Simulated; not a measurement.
# AlPH: the cost of one run

Program: an electronic-structure code. Level of theory: DFT PBE+D3(BJ), scalar-relativistic, plane waves, PAW. These are calculated values, not measurements.

19 further runs of the same task are left out: 1 that didn't finish, 18 set aside as unsound or not needed.

**1. Starting point**

Symmetry: P3m1, No. 156, trigonal system. Conventional cell: a = 3.926 Å, b = 3.926 Å, c = 17.009 Å, α = 90.00°, β = 90.00°, γ = 120.00°. Al (site symmetry 3m) has 1 H at 1.18 Å as nearest neighbours. Around P (site symmetry 3m) lie 3 Al at 2.27 Å. Around H (site symmetry 3m) lie 1 Al at 1.18 Å.

Structure file:

```
CELL_PARAMETERS angstrom
3.92631 0.00000 0.00000
-1.96315 3.40028 0.00000
0.00000 0.00000 17.00875
ATOMIC_POSITIONS crystal
Al 0.33333 0.66667 0.23569
P 0.66667 0.33333 0.23517
H 0.33333 0.66667 0.30506
```

This is the geometry of the first run shown, built on a cell relaxed beforehand with the same method.

**2. The scan**

Atoms count from 1 in the order of the input.

H is moved along a line over the surface and along the normal, above a rigid substrate.

- position of H3 along the long diagonal of the hexagonal surface cell, from above Al1: 9 values from 0.00 to 6.04 Å, periodic
- height of H3 above the plane of Al1: 8 values from −0.30 to 3.27 Å

Nothing else is relaxed. Points are written as (first, second).

**3. Grid point (0.00 Å, 1.18 Å)**

A dipole layer in the vacuum cancels the field that periodic copies would set up if the slab's two faces differ.

File input.yaml:

```yaml
crystal:
  lattice:
    - [3.9263056458, 0.0, 0.0]
    - [-1.9631528229, 3.4002804323, 0.0]
    - [0.0, 0.0, 17.0087508995]
  atoms:
    - { symbol: Al, position: [0.3333333333, 0.6666666667, 0.2356875542] }
    - { symbol: P, position: [0.6666666667, 0.3333333333, 0.2351730602] }
    - { symbol: H, position: [0.3333333333, 0.6666666667, 0.305063607], spin: 1.0 }
basis:
  ecutwfc: 420
kpoints:
  mp_grid: { grid: [9, 9, 1] }
hamiltonian:
  xc: pbe
  pseudopotentials: { kind: paw, paw: { folder: soft_1 } }
  dispersion: d3bj
scf:
  occupations: { method: gaussian, width: 0.05 }
output:
  forces: true
  eigenvalues: true
  populations: true
magnetization:
  spin_polarized: true
efield:
  axis: 3
  dipole_correction: true
  ramp_width: 0.04
```

The run is started by

```bash
$ dft run input.yaml --threads 1 --pin off --max-ram 3072MiB --backend cpu --events-out ev --progress --plain --runs-dir out
```

**Question.** How long does this run take on 1 thread of Arm Neoverse N1, shared host, and how much memory does it need?

About 24 s, with a peak of 0.38 GiB.
